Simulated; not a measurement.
# CaIn2O3: from a guess to a relaxed structure, part 2 of 3

Aim: relax a trial structure of CaIn2O3 and see where it ends.

DFT PBE, scalar-relativistic, plane waves, PAW. Earlier steps stand in the parts before.

**4. A loose first relaxation**

input.yaml

```yaml
crystal:
  lattice:
    - [3.39909319, 0.0, 0.0]
    - [-1.69954659, 2.94370105, 0.0]
    - [0.0, 0.0, 8.37306728]
  atoms:
    - { symbol: Ca, position: [0.0, 0.0, 0.5] }
    - { symbol: In, position: [0.66666667, 0.33333333, 0.14906491] }
    - { symbol: In, position: [0.33333333, 0.66666667, 0.85093509] }
    - { symbol: O, position: [0.0, 0.0, 0.0] }
    - { symbol: O, position: [0.33333333, 0.66666667, 0.29812982] }
    - { symbol: O, position: [0.66666667, 0.33333333, 0.70187018] }
basis:
  ecutwfc: 420
kpoints:
  mp_grid: { grid: [6, 6, 2] }
hamiltonian:
  xc: pbe
scf:
  occupations: { method: gaussian, width: 0.1 }
  lower_state_search: "off"
output:
  forces: true
  stress: true
  eigenvalues: true
relax:
  adjacent_minimum: "off"
  f_tol: 0.04
  max_steps: 70
  cell: { stress_tol: 0.4 }
```

Run with:

```bash
$ dft run input.yaml --threads 1 --pin off --max-ram 2560MiB --backend cpu --events-out ev --progress --plain --runs-dir out
```

What it wrote:

```text
Warning: RAYON_NUM_THREADS=1 ignored (pool sized by the plan → 1); use --threads N
Engine: dft, aarch64-unknown-linux-gnu
Pseudopotentials: kind: paw
Pseudopotential: Ca, paw, valence charge 10, recommended cutoff 420 eV (normal), Ca.paw
Pseudopotential: In, paw, valence charge 13, recommended cutoff 420 eV (normal), In.paw
Pseudopotential: O, paw, valence charge 6, recommended cutoff 420 eV (normal), O.paw
Functional definition: PBE
  parameter kappa = 0.804
  parameter beta = 0.06672455060314922
  exchange = pbe_x(kappa = kappa, mu = beta*pi^2/3)
  correlation = pbe_c(beta = beta)
Crystal: 6 atoms, lattice volume = 83.780 Å³
Basis set: ecut = 420 eV, 1647 PW (Γ), exchange–correlation on 48×48×120 points (8 copies of the dense FFT grid, shifted against one another)
Bands: 33, of which v1, the nominal top of the filled ones, is band 27 counted from 1 (26 counted from 0)
Symmetry: 12 space group operations
Space group: P-3m1 (ITA 164), of the structure as read, at distance tolerance 4.4e-5 Å
k-points: 14 of 72
Non-local potential: Ca, projectors of the file, l = 0: 3, l = 1: 2, l = 2: 2
Non-local potential: In, projectors of the file, l = 0: 2, l = 1: 2, l = 2: 2, l = 3: 2
Non-local potential: O, projectors of the file, l = 0: 2, l = 1: 2, l = 2: 1
PAW form: soft (Blöchl's): semilocal exchange-correlation on the pseudo side does not see the compensation charge
PAW one-centre angular grid: Ca, 110 points (default); XC on 64 Gauss nodes
PAW one-centre angular grid: In, 590 points (default); XC on 64 Gauss nodes
PAW one-centre angular grid: O, 110 points (default); XC on 64 Gauss nodes
Initial density: superposition of atomic densities (neutral atoms: chi_scale 0, normalization atom), corrected by the library's trained network
Initial wavefunctions: pseudopotential atomic-orbital guess
Functional: x = pbe(κ = 0.804, μ = 0.2195149727645171), c = pbe(β = 0.06672455060314922)
SCF iter   1: F=—  HF=-14715.161630 eV  |F-HF|=—  |Δ(HF+E_count)|=         —  Δρ=9.64e-3  dr2=2.31e-1  ethr=1.77e-3  ⟨swp⟩=8.6  Hψ=2309  notcnv=0
preconditioner: auto → Kerker (q_TF=auto, 2.536 Å⁻¹)  [metal: Δε(μ)=0.055 eV  Ē_g=15.314 eV  σ=0.100 eV  W_gap=0.30  n_scr=24 (ndim 8)  ℏωp=29.3 eV  f_vac=0.000  D(μ)=6.77/eV (n_scr^D=82)]
SCF iter   2: F=—  HF=-14715.144832 eV  |F-HF|=—  |Δ(HF+E_count)|=   1.68e-2  Δρ=3.71e-3  dr2=7.33e-3  ethr=4.28e-4  ⟨swp⟩=2.0  Hψ=630  notcnv=0  defer=9
SCF iter   3: F=—  HF=-14715.143781 eV  |F-HF|=—  |Δ(HF+E_count)|=   1.05e-3  Δρ=1.39e-3  dr2=4.21e-3  ethr=1.36e-5  ⟨swp⟩=2.1  Hψ=757  notcnv=0  defer=9
SCF iter   4: F=—  HF=-14715.143496 eV  |F-HF|=—  |Δ(HF+E_count)|=   2.85e-4  Δρ=7.50e-4  dr2=1.45e-3  ethr=7.79e-6  ⟨swp⟩=1.0  Hψ=445  notcnv=0  defer=9
SCF iter   5: F=—  HF=-14715.143362 eV  |F-HF|=—  |Δ(HF+E_count)|=   1.34e-4  Δρ=2.60e-4  dr2=1.13e-4  ethr=2.69e-6  ⟨swp⟩=2.0  Hψ=477  notcnv=0  defer=9
SCF iter   6: F=—  HF=-14715.143353 eV  |F-HF|=—  |Δ(HF+E_count)|=   8.70e-6  Δρ=7.37e-5  dr2=6.41e-6  ethr=2.09e-7  ⟨swp⟩=2.6  Hψ=703  notcnv=0  defer=9
SCF iter   7: F=—  HF=-14715.143338 eV  |F-HF|=—  |Δ(HF+E_count)|=   1.46e-5  Δρ=2.62e-5  dr2=7.98e-7  ethr=1.19e-8  ⟨swp⟩=2.1  Hψ=589  notcnv=0  defer=9
SCF iter   8: F=—  HF=-14715.143339 eV  |F-HF|=—  |Δ(HF+E_count)|=   1.33e-7  Δρ=7.92e-6  dr2=1.36e-7  ethr=1.85e-10  ⟨swp⟩=8.6  Hψ=2143  notcnv=0
SCF iter   9: F=-14715.143339 eV  HF=-14715.143339 eV  |F-HF|=4.41e-9  |Δ(HF+E_count)|=   8.98e-9  Δρ=2.60e-6  dr2=9.86e-9  ethr=1.85e-10  ⟨swp⟩=4.6  Hψ=1539  notcnv=0
SCF 1 converged in 9 iterations: F = -14715.143339 eV  dr2 = 9.86e-9
relax step   1: F+E_penalty+E_count = -14715.14333854 eV  Δ(F+E_penalty+E_count) = +0.000e0 eV  max|allowed force component| = 1.851e0 eV/Å  Δτ_max = 0.0000 Å  P = +11.350 GPa  Ω = 83.780 Å³  (9 SCF iters, dr2 threshold 1.00e-7 eV, accepted)
Crystal: 6 atoms, lattice volume = 88.464 Å³
Basis set: ecut = 420 eV, 1703 PW (Γ), exchange–correlation on 48×48×120 points (8 copies of the dense FFT grid, shifted against one another)
Initial density: handed on by an earlier stage of this run
Initial wavefunctions: those handed on with the density
iter 1 solved again at ethr=7.35e-4 eV; its pass at ethr=3.10e-3 eV (dr2=3.97e-1 eV) is discarded
SCF iter   1: F=—  HF=-14716.232539 eV  |F-HF|=—  |Δ(HF+E_count)|=         —  Δρ=2.08e-2  dr2=3.92e-1  ethr=7.35e-4  ⟨swp⟩=1.0  Hψ=2565  notcnv=0
preconditioner: auto → Kerker (q_TF=auto, 2.513 Å⁻¹)  [metal: Δε(μ)=0.026 eV  Ē_g=15.220 eV  σ=0.100 eV  W_gap=0.14  n_scr=24 (ndim 8)  ℏωp=28.5 eV  f_vac=0.000  D(μ)=6.15/eV (n_scr^D=50)]
SCF iter   2: F=—  HF=-14716.165200 eV  |F-HF|=—  |Δ(HF+E_count)|=   6.73e-2  Δρ=1.02e-2  dr2=2.05e-1  ethr=7.25e-4  ⟨swp⟩=2.1  Hψ=540  notcnv=0
SCF iter   3: F=—  HF=-14716.133103 eV  |F-HF|=—  |Δ(HF+E_count)|=   3.21e-2  Δρ=2.64e-3  dr2=6.83e-2  ethr=3.79e-4  ⟨swp⟩=2.1  Hψ=671  notcnv=0  defer=1
SCF iter   4: F=—  HF=-14716.121735 eV  |F-HF|=—  |Δ(HF+E_count)|=   1.14e-2  Δρ=1.19e-3  dr2=4.82e-3  ethr=1.26e-4  ⟨swp⟩=1.9  Hψ=593  notcnv=0  defer=1
SCF iter   5: F=—  HF=-14716.121024 eV  |F-HF|=—  |Δ(HF+E_count)|=   7.11e-4  Δρ=4.52e-4  dr2=2.43e-4  ethr=8.93e-6  ⟨swp⟩=2.1  Hψ=604  notcnv=0  defer=1
SCF iter   6: F=—  HF=-14716.121030 eV  |F-HF|=—  |Δ(HF+E_count)|=   5.86e-6  Δρ=1.30e-4  dr2=1.46e-5  ethr=4.50e-7  ⟨swp⟩=2.4  Hψ=682  notcnv=0  defer=2
SCF iter   7: F=—  HF=-14716.121033 eV  |F-HF|=—  |Δ(HF+E_count)|=   3.56e-6  Δρ=3.35e-5  dr2=1.36e-6  ethr=2.71e-8  ⟨swp⟩=2.4  Hψ=725  notcnv=0  defer=2
SCF iter   8: F=-14716.121034 eV  HF=-14716.121034 eV  |F-HF|=1.49e-9  |Δ(HF+E_count)|=   3.12e-7  Δρ=9.87e-6  dr2=1.29e-7  ethr=1.11e-9  ⟨swp⟩=7.1  Hψ=1998  notcnv=0
SCF 2 converged in 8 iterations: F = -14716.121034 eV  dr2 = 1.29e-7
relax step   2: F+E_penalty+E_count = -14716.12103375 eV  Δ(F+E_penalty+E_count) = -9.777e-1 eV  max|allowed force component| = 1.441e0 eV/Å  Δτ_max = 0.1949 Å  P = +2.393 GPa  Ω = 88.464 Å³  energy of the carried Pulay correction = -1.380e-2 eV  (8 SCF iters, dr2 threshold 6.00e-7 eV, accepted)
Crystal: 6 atoms, lattice volume = 89.047 Å³
Basis set: ecut = 420 eV, 1727 PW (Γ), exchange–correlation on 48×48×120 points (8 copies of the dense FFT grid, shifted against one another)
iter 1 solved again at ethr=1.38e-4 eV; its pass at ethr=3.10e-3 eV (dr2=7.46e-2 eV) is discarded
SCF iter   1: F=—  HF=-14716.435612 eV  |F-HF|=—  |Δ(HF+E_count)|=         —  Δρ=1.35e-2  dr2=7.23e-2  ethr=1.38e-4  ⟨swp⟩=1.0  Hψ=2501  notcnv=0
preconditioner: auto → Resta (q_TF=auto, 2.510 Å⁻¹)  ε∞=4.5  [insulator: Δε(μ)=0.142 eV  Ē_g=15.131 eV  σ=0.100 eV  W_gap=0.68  n_scr=24 (ndim 8)  ℏωp=28.4 eV  f_vac=0.000  D(μ)=3.05/eV (n_scr^D=24)  ε∞_Penn≈4.5]
SCF iter   2: F=—  HF=-14716.423777 eV  |F-HF|=—  |Δ(HF+E_count)|=   1.18e-2  Δρ=5.92e-3  dr2=1.34e-2  ethr=1.34e-4  ⟨swp⟩=2.1  Hψ=575  notcnv=0
SCF iter   3: F=—  HF=-14716.423931 eV  |F-HF|=—  |Δ(HF+E_count)|=   1.54e-4  Δρ=1.02e-3  dr2=7.39e-4  ethr=2.48e-5  ⟨swp⟩=2.0  Hψ=768  notcnv=0
SCF iter   4: F=—  HF=-14716.424116 eV  |F-HF|=—  |Δ(HF+E_count)|=   1.84e-4  Δρ=2.36e-4  dr2=5.44e-5  ethr=1.37e-6  ⟨swp⟩=2.0  Hψ=581  notcnv=0
SCF iter   5: F=—  HF=-14716.424155 eV  |F-HF|=—  |Δ(HF+E_count)|=   3.98e-5  Δρ=5.84e-5  dr2=2.22e-6  ethr=1.01e-7  ⟨swp⟩=2.1  Hψ=774  notcnv=0
SCF iter   6: F=-14716.424157 eV  HF=-14716.424157 eV  |F-HF|=5.16e-8  |Δ(HF+E_count)|=   1.84e-6  Δρ=1.56e-5  dr2=2.14e-7  ethr=1.11e-9  ⟨swp⟩=6.1  Hψ=2049  notcnv=0
SCF 3 converged in 6 iterations: F = -14716.424157 eV  dr2 = 2.14e-7
relax step   3: F+E_penalty+E_count = -14716.42415739 eV  Δ(F+E_penalty+E_count) = -3.031e-1 eV  max|allowed force component| = 3.235e-1 eV/Å  Δτ_max = 0.1973 Å  P = +0.670 GPa  Ω = 89.047 Å³  energy of the carried Pulay correction = -1.547e-2 eV  (6 SCF iters, dr2 threshold 6.00e-7 eV, accepted)
Crystal: 6 atoms, lattice volume = 89.716 Å³
Basis set: ecut = 420 eV, 1739 PW (Γ), exchange–correlation on 48×48×120 points (8 copies of the dense FFT grid, shifted against one another)
iter 1 solved again at ethr=2.32e-5 eV; its pass at ethr=3.10e-3 eV (dr2=1.25e-2 eV) is discarded
SCF iter   1: F=—  HF=-14716.437948 eV  |F-HF|=—  |Δ(HF+E_count)|=         —  Δρ=3.17e-3  dr2=1.24e-2  ethr=2.32e-5  ⟨swp⟩=1.7  Hψ=2400  notcnv=0
preconditioner: auto → Resta (q_TF=auto, 2.507 Å⁻¹)  ε∞=4.5  [insulator: Δε(μ)=0.182 eV  Ē_g=15.144 eV  σ=0.100 eV  W_gap=0.77  n_scr=24 (ndim 8)  ℏωp=28.3 eV  f_vac=0.000  D(μ)=2.52/eV (n_scr^D=24)  ε∞_Penn≈4.5]
SCF iter   2: F=—  HF=-14716.435382 eV  |F-HF|=—  |Δ(HF+E_count)|=   2.57e-3  Δρ=1.19e-3  dr2=1.66e-3  ethr=2.30e-5  ⟨swp⟩=2.0  Hψ=628  notcnv=0
SCF iter   3: F=—  HF=-14716.435093 eV  |F-HF|=—  |Δ(HF+E_count)|=   2.89e-4  Δρ=1.91e-4  dr2=3.25e-5  ethr=3.08e-6  ⟨swp⟩=2.0  Hψ=665  notcnv=0
SCF iter   4: F=—  HF=-14716.435124 eV  |F-HF|=—  |Δ(HF+E_count)|=   3.09e-5  Δρ=4.71e-5  dr2=2.32e-6  ethr=6.02e-8  ⟨swp⟩=2.6  Hψ=773  notcnv=0
iter 5 did not close the SCF: its close was put off for the readings that it lacked (scf_convergence_deferred on its scf_iter line)
SCF iter   5: F=-14716.435125 eV  HF=-14716.435125 eV  |F-HF|=3.16e-8  |Δ(HF+E_count)|=   6.59e-7  Δρ=9.75e-6  dr2=8.32e-8  ethr=4.29e-9  ⟨swp⟩=3.0  Hψ=875  notcnv=0
SCF iter   6: F=-14716.435125 eV  HF=-14716.435125 eV  |F-HF|=2.67e-10  |Δ(HF+E_count)|=   5.29e-8  Δρ=3.62e-6  dr2=1.14e-8  ethr=1.54e-10  ⟨swp⟩=2.3  Hψ=1505  notcnv=0
SCF 4 converged in 6 iterations: F = -14716.435125 eV  dr2 = 1.14e-8
relax step   4: F+E_penalty+E_count = -14716.43512490 eV  Δ(F+E_penalty+E_count) = -1.097e-2 eV  max|allowed force component| = 3.844e-2 eV/Å  Δτ_max = 0.0265 Å  P = -0.137 GPa  Ω = 89.716 Å³  energy of the carried Pulay correction = -1.737e-2 eV  (6 SCF iters, dr2 threshold 6.00e-7 eV, accepted)
Initial wavefunctions: pseudopotential atomic-orbital guess (no wavefunctions were taken with the density)
iter 1 solved again at ethr=1.73e-6 eV; its pass at ethr=3.10e-3 eV (dr2=9.34e-4 eV) is discarded
SCF iter   1: F=—  HF=-14716.457411 eV  |F-HF|=—  |Δ(HF+E_count)|=         —  Δρ=5.94e-4  dr2=5.25e-5  ethr=1.73e-6  ⟨swp⟩=2.6  Hψ=3217  notcnv=0
preconditioner: auto → Resta (q_TF=auto, 2.507 Å⁻¹)  ε∞=4.5  [insulator: Δε(μ)=0.174 eV  Ē_g=15.140 eV  σ=0.100 eV  W_gap=0.76  n_scr=24 (ndim 8)  ℏωp=28.3 eV  f_vac=0.000  D(μ)=2.60/eV (n_scr^D=24)  ε∞_Penn≈4.5]
SCF iter   2: F=—  HF=-14716.457587 eV  |F-HF|=—  |Δ(HF+E_count)|=   1.76e-4  Δρ=2.76e-4  dr2=8.22e-6  ethr=9.72e-8  ⟨swp⟩=2.0  Hψ=779  notcnv=0
SCF iter   3: F=—  HF=-14716.457635 eV  |F-HF|=—  |Δ(HF+E_count)|=   4.78e-5  Δρ=5.95e-5  dr2=5.30e-7  ethr=1.52e-8  ⟨swp⟩=2.0  Hψ=784  notcnv=0
SCF iter   4: F=—  HF=-14716.457640 eV  |F-HF|=—  |Δ(HF+E_count)|=   5.37e-6  Δρ=2.68e-6  dr2=2.89e-9  ethr=9.81e-10  ⟨swp⟩=2.0  Hψ=784  notcnv=0
iter 5 did not close the SCF: its close was put off for the readings that it lacked (scf_convergence_deferred on its scf_iter line)
SCF iter   5: F=-14716.457640 eV  HF=-14716.457640 eV  |F-HF|=2.69e-10  |Δ(HF+E_count)|=   2.91e-9  Δρ=7.76e-7  dr2=3.82e-10  ethr=5.35e-12  ⟨swp⟩=2.3  Hψ=809  notcnv=0
SCF iter   6: F=-14716.457640 eV  HF=-14716.457640 eV  |F-HF|=9.09e-12  |Δ(HF+E_count)|=  4.37e-10  Δρ=1.57e-7  dr2=2.61e-11  ethr=1.00e-12  ⟨swp⟩=2.3  Hψ=1382  notcnv=0
SCF 5 converged in 6 iterations: F = -14716.457640 eV  dr2 = 2.61e-11
relax step   5: F+E_penalty+E_count = -14716.45763990 eV  Δ(F+E_penalty+E_count) = -2.252e-2 eV  max|allowed force component| = 3.717e-2 eV/Å  Δτ_max = 0.0000 Å  P = +0.197 GPa  Ω = 89.716 Å³  stress off target by 2.88e-1 GPa  SCF on the basis re-selected at this cell (its energy is not comparable with the rows above)  (6 SCF iters)
basis re-selected at this cell: Δ(F+E_penalty+E_count) = -2.252e-2 eV, ΔP = +0.335 GPa vs the last step (what re-selecting the basis moved, of the pressure what is left beyond the Pulay correction that the steps carried, after the strain that the cell walked since its last selection, with what the two solves' SCF thresholds leave and, on support functions, any second-order correction that the steps lacked; it is no measure of the basis error at this ecutwfc). This SCF's stress stands 2.88e-1 GPa from its target on what of the cell is left free (relax.cell.stress_tol is 4.00e-1 GPa) and its largest allowed force component is 3.72e-2 eV/Å (relax.f_tol is 4.00e-2 eV/Å): within both
SCF converged after 6 iterations
Free energy (F): -14716.457640 eV
Harris-Foulkes:  -14716.457640 eV  (|F-HF|=9.09e-12)
Internal energy: -14716.444651 eV  (E = F + TS)
E sigma→0 (E₀):  -14716.451145 eV
Entropy (-TS):   -0.012989 eV (-2.165 meV/atom)
Fermi energy:    10.817817 eV
--- Per-component energies (eV) ---
  E_band       = -117.536024
  E_kinetic    = 1285.063767
  E_local      = -3464.600155  (includes V_loc(G=0)·N_el)
  E_nonlocal   = 943.419901
  E_hartree    = 1273.363871
  E_xc         = -790.709330
  E_vxc        = -653.991814  (∫ρ·V_xc dr)
  E_paw        = -9639.538724  (= ΣΔE_a)
  E_vpaw       = -774.162654  (= ΣTr[D̂ρ^β])
  E_aug_tail   = 0.007113  (compensation charges beyond the density's cutoff)
  E_ewald      = -4323.451093
  E_smearing   = -0.012989  (= −TS)
  E_closure    = 0.000000  (closes the sum)
  Σ components = -14716.457640   (vs F -14716.457640, Δ=0.00e0)
--- Forces (eV/Å), atoms counted from 1 ---
  atom   1  Ca     0.00000000    -0.00000000     0.00000000
  atom   2  In     0.00000000     0.00000000     0.02987559
  atom   3  In    -0.00000000    -0.00000000    -0.02987559
  atom   4  O      0.00000000     0.00000000     0.00000000
  atom   5  O     -0.00000000    -0.00000000    -0.03717023
  atom   6  O      0.00000000     0.00000000     0.03717023
  max |Σ_I F_I| component: 5.55e-17 eV/Å
--- Stress (GPa, compression-positive) ---
        0.152057       0.000000      -0.000000
        0.000000       0.152057       0.000000
       -0.000000       0.000000       0.288225
  P = ⅓ Tr σ = 0.1974 GPa (1.974 kbar)
--- Band table (eV; the first three rows and the last of 14) ---
  k-point 0: bands = ["-29.5303", "-10.9625", "-10.4013", "-10.4013", "-8.3487", "-7.6017", "-6.9994", "-4.1710", "-4.1561", "-4.1561", "-4.1410", "-4.1151", "-4.1151", "-4.0072", "-4.0072", "-3.9549", "-3.9549", "3.4457", "4.3280", "7.0842", "7.0842", "7.1821", "7.1821", "7.3278", "7.7851", "7.8206", "7.8206", "11.1601", "11.6260", "15.0036", "15.1899", "15.1899", "15.9452"]
  k-point 1: bands = ["-29.5303", "-10.9637", "-10.4013", "-10.4013", "-8.3173", "-7.6657", "-6.9639", "-4.1751", "-4.1567", "-4.1567", "-4.1385", "-4.1145", "-4.1145", "-4.0067", "-4.0067", "-3.9555", "-3.9555", "3.3245", "4.6484", "6.4833", "7.0104", "7.0104", "7.2874", "7.2874", "7.7867", "7.7867", "8.9208", "10.0927", "12.4232", "14.7644", "15.2147", "15.2147", "15.5805"]
  k-point 2: bands = ["-29.5177", "-10.8888", "-10.5953", "-10.4252", "-8.2714", "-7.4545", "-7.0824", "-4.1633", "-4.1320", "-4.1188", "-4.1050", "-4.0817", "-4.0716", "-4.0205", "-3.9963", "-3.9489", "-3.8951", "3.6253", "4.2639", "6.4335", "6.6895", "6.8648", "6.8825", "7.2831", "7.6408", "7.6431", "9.1150", "11.0545", "12.7001", "14.5053", "15.0337", "15.5347", "15.9440"]
  k-point 13: bands = ["-29.4732", "-10.8511", "-10.8511", "-10.5946", "-8.0931", "-7.1674", "-7.1674", "-4.1111", "-4.1111", "-4.0783", "-4.0442", "-4.0225", "-3.9537", "-3.9537", "-3.8551", "-3.8551", "-3.6440", "4.3636", "4.3636", "5.4346", "5.7805", "5.7805", "6.8168", "6.9608", "6.9608", "7.0501", "11.4874", "11.4874", "13.6025", "14.1051", "14.1051", "14.3979", "15.1699"]
--- Relaxed structure (4 steps of the walk, 4 accepted, 1 SCFs on fresh bases) ---
  F+E_penalty+E_count = -14716.45763990 eV   max|allowed force component| = 3.717e-2 eV/Å   (the final SCF, on the basis selected at the relaxed cell)
  cell:  # Å, volume = 89.7164 Å³
    - [3.4857029718663246, -2.9603064501413215e-9, -4.6771520159114986e-27]
    - [-1.7428514833694615, 3.018707325163305, -4.6771530916883415e-27]
    - [-1.1521342038393549e-26, -1.9955543378910618e-26, 8.526298438680612]
  atoms:
    - { symbol: Ca, position: [-6.925124637098478e-35, 7.174648137343064e-43, 0.49999999999999994] }
    - { symbol: In, position: [0.6666666666666667, 0.33333333333333326, 0.16735277179225366] }
    - { symbol: In, position: [0.33333333333333326, 0.6666666666666664, 0.8326472282077464] }
    - { symbol: O, position: [1.798270033149614e-35, 1.7446789241609549e-34, -1.727233711018889e-77] }
    - { symbol: O, position: [0.33333333333333326, 0.6666666666666664, 0.3456786714455578] }
    - { symbol: O, position: [0.6666666666666667, 0.33333333333333326, 0.6543213285544421] }
```

Run time: 14 s. Hardware: 1 thread of Arm Neoverse V1, shared host; peak memory 0.42 GiB.

The steps of the relaxation:

| step | energy from step 1 (eV/cell) | largest force component (eV/Å) | pressure (GPa) | volume (Å³) |
| --- | --- | --- | --- | --- |
| 1 | 0.0000 | 1.8515 | 11.35 | 83.78 |
| 2 | -0.9777 | 1.4406 | 2.39 | 88.46 |
| 3 | -1.2808 | 0.3235 | 0.67 | 89.05 |
| 4 | -1.2918 | 0.0384 | -0.14 | 89.72 |
| 5 | -1.3143 | 0.0372 | 0.20 | 89.72 |

Step 1 is the start. Step 5 repeats the geometry before it on a plane-wave basis chosen anew for that cell, so its energy need not be comparable with the rows above.

|  | before | after | change |
| --- | --- | --- | --- |
| a (Å) | 3.399 | 3.486 | +2.5 % |
| b (Å) | 3.399 | 3.486 | +2.5 % |
| c (Å) | 8.373 | 8.526 | +1.8 % |
| volume (Å³/atom) | 13.96 | 14.95 | +7.1 % |
| shortest distance (Å) | 2.326 | 2.404 | +3.4 % |
| space group (0.01 Å) | P-3m1 | P-3m1 | same |

The run keeps the 12 symmetry operations of the start, so it could not have lowered the symmetry.

**5. Spin check on a coarse mesh**

input.yaml

```yaml
crystal:
  lattice:
    - [3.4857029719, 0.0, 0.0]
    - [-1.7428514859, 3.0187073237, 0.0]
    - [0.0, 0.0, 8.5262984387]
  atoms:
    - { symbol: Ca, position: [0.0, 0.0, 0.5] }
    - { symbol: In, position: [0.6666666667, 0.3333333333, 0.1673527718] }
    - { symbol: In, position: [0.3333333333, 0.6666666667, 0.8326472282] }
    - { symbol: O, position: [0.0, 0.0, 0.0], spin: 1.0 }
    - { symbol: O, position: [0.3333333333, 0.6666666667, 0.3456786714], spin: 1.0 }
    - { symbol: O, position: [0.6666666667, 0.3333333333, 0.6543213286], spin: 1.0 }
basis:
  ecutwfc: 420
kpoints:
  mp_grid: { grid: [6, 6, 2] }
hamiltonian:
  xc: pbe
scf:
  occupations: { method: gaussian, width: 0.1 }
  lower_state_search: "off"
output:
  forces: true
  stress: true
  eigenvalues: true
  populations: true
magnetization:
  spin_polarized: true
```

Run with:

```bash
$ dft run input.yaml --threads 1 --pin off --max-ram 2560MiB --backend cpu --events-out ev --progress --plain --runs-dir out
```

What it wrote, shortened:

```text
[...]
SCF converged after 19 iterations
Magnetization: 0.0000 μB (27.0000 up, 27.0000 down)
Absolute magnetization: 0.0000 μB (∫|ρ↑−ρ↓|, with the PAW one-centre terms)
Spin contamination: 0.0000 ħ² per cell (⟨S²⟩ above its minimum at these occupations)
[...]
       -0.000000       0.152061      -0.000000
        0.000000      -0.000000       0.288226
  P = ⅓ Tr σ = 0.1974 GPa (1.974 kbar)
--- Band table (eV; the first three rows and the last of 28) ---
[...]
--- Löwdin populations: 6 sites ---
  site symbol       q [e]    m [muB]
     0     Ca      8.3011    -0.0000
     1     In     12.3701    -0.0000
     2     In     12.3701    -0.0000
     3      O      6.6729     0.0000
     4      O      6.9669     0.0000
     5      O      6.9669     0.0000
  spilling = 0.006521 (of n_electrons = 54.000000)
```

Run time: 12 s. Hardware: 1 thread of Arm Neoverse V1, shared host; peak memory 0.43 GiB.

Per atom:

```
atom  Löwdin electrons
 Ca1              8.30
 In2             12.37
 In3             12.37
  O4              6.67
  O5              6.97
  O6              6.97
```

The Löwdin counts miss 0.35 of the 54 electrons, which the atomic orbitals do not span, so they are no charges.

The same cell is solved with trial moments on O. The largest site moment that stays is 0.00 μB and the cell's total 0.00 μB. The workflow keeps spin only above 0.25 μB on a site, so the next run goes without spin.

(Part 2 of 3 ends here.)
